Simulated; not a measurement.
# FeClO: the cost of one run

Computed with an electronic-structure code (DFT PBE+U (U_eff = 4 eV on Fe 3d), scalar-relativistic, plane waves, PAW, unless a step's input says otherwise).

The COD entry's cell or inner coordinates are ideal or old and differ from later refinements, so a difference from it is no clean test against experiment.

The runs add the D3(BJ) dispersion term to the functional named.

## Step 1: The starting structure

It takes space group Pmmn (No. 59, orthorhombic). Conventional cell: a = 3.319 Å, b = 3.823 Å, c = 8.075 Å, α = 90.00°, β = 90.00°, γ = 90.00°. Fe (site symmetry mm2) has 4 O at 2.00 to 2.11 Å and 2 Cl at 2.39 Å as nearest neighbours. Around Cl (site symmetry mm2) lie 2 Fe at 2.39 Å. O (site symmetry mm2) has 4 Fe at 2.00 to 2.11 Å as nearest neighbours.

Coordinates:

```
Fe Cl O
1.0
     3.31890    0.00000    0.00000
     0.00000    3.82327    0.00000
     0.00000    0.00000    8.07471
Fe Cl O
2 2 2
Direct
  0.00000 0.50000 0.11661
  0.50000 0.00000 0.88339
  0.50000 0.50000 0.32935
  0.00000 0.00000 0.67065
  0.50000 0.50000 0.95426
  0.00000 0.00000 0.04574
```

This cell comes from an earlier session at PBE+U (U_eff = 4 eV on Fe 3d): 17.077 Å³/atom at -0.01 GPa, on a 6×6×4 mesh. The large moments point both ways and cancel.

## Step 2: Field gradients and densities at the nuclei

Contents of input.yaml:

```yaml
crystal:
  lattice:
    - [3.3188964605, 0.0, 0.0]
    - [0.0, 3.823267274, 0.0]
    - [0.0, 0.0, 8.0747063534]
  atoms:
    - { symbol: Fe, position: [0.0, 0.5, 0.1166053646], spin: 4.23 }
    - { symbol: Fe, position: [0.5, 0.0, 0.8833946356], spin: -4.23 }
    - { symbol: Cl, position: [0.5, 0.5, 0.3293485632] }
    - { symbol: Cl, position: [0.0, 0.0, 0.670651434] }
    - { symbol: O, position: [0.5, 0.5, 0.9542568465] }
    - { symbol: O, position: [0.0, 0.0, 0.0457431561] }
basis:
  ecutwfc: 420
  ecutrho_ratio: 4
kpoints:
  mp_grid: { grid: [6, 6, 4] }
hamiltonian:
  xc: pbe
  hubbard: { sites: [{ species: Fe, l: d, u_eff: 4.0 }] }
  dispersion: d3bj
scf:
  occupations: { method: gaussian, width: 0.05 }
  lower_state_search: "off"
output:
  forces: true
  stress: true
  eigenvalues: true
  populations: true
  hubbard: { sites: [{ species: Fe, l: d }] }
  efg:
    contact_densities: true
    quadrupole_moments_barn: { O: -0.02558, Cl: -0.08112, Fe: 0.16 }
magnetization:
  spin_polarized: true
checkpoint:
  read: start.run
  write: ck
  compress: false
  write_wavefunctions: false
  write_every: 100000
```

start.run is the folder with the converged state of an earlier run on this cell.

Launch:

```console
> dft run input.yaml --threads 4 --pin off --max-ram 10240MiB --backend cpu --events-out ev --progress --plain --runs-dir out
```

Q: Estimate wall time and peak memory on 4 threads of AMD EPYC 9R45 (Zen 5), shared host.

About 3.6 s, with a peak of 0.73 GiB.
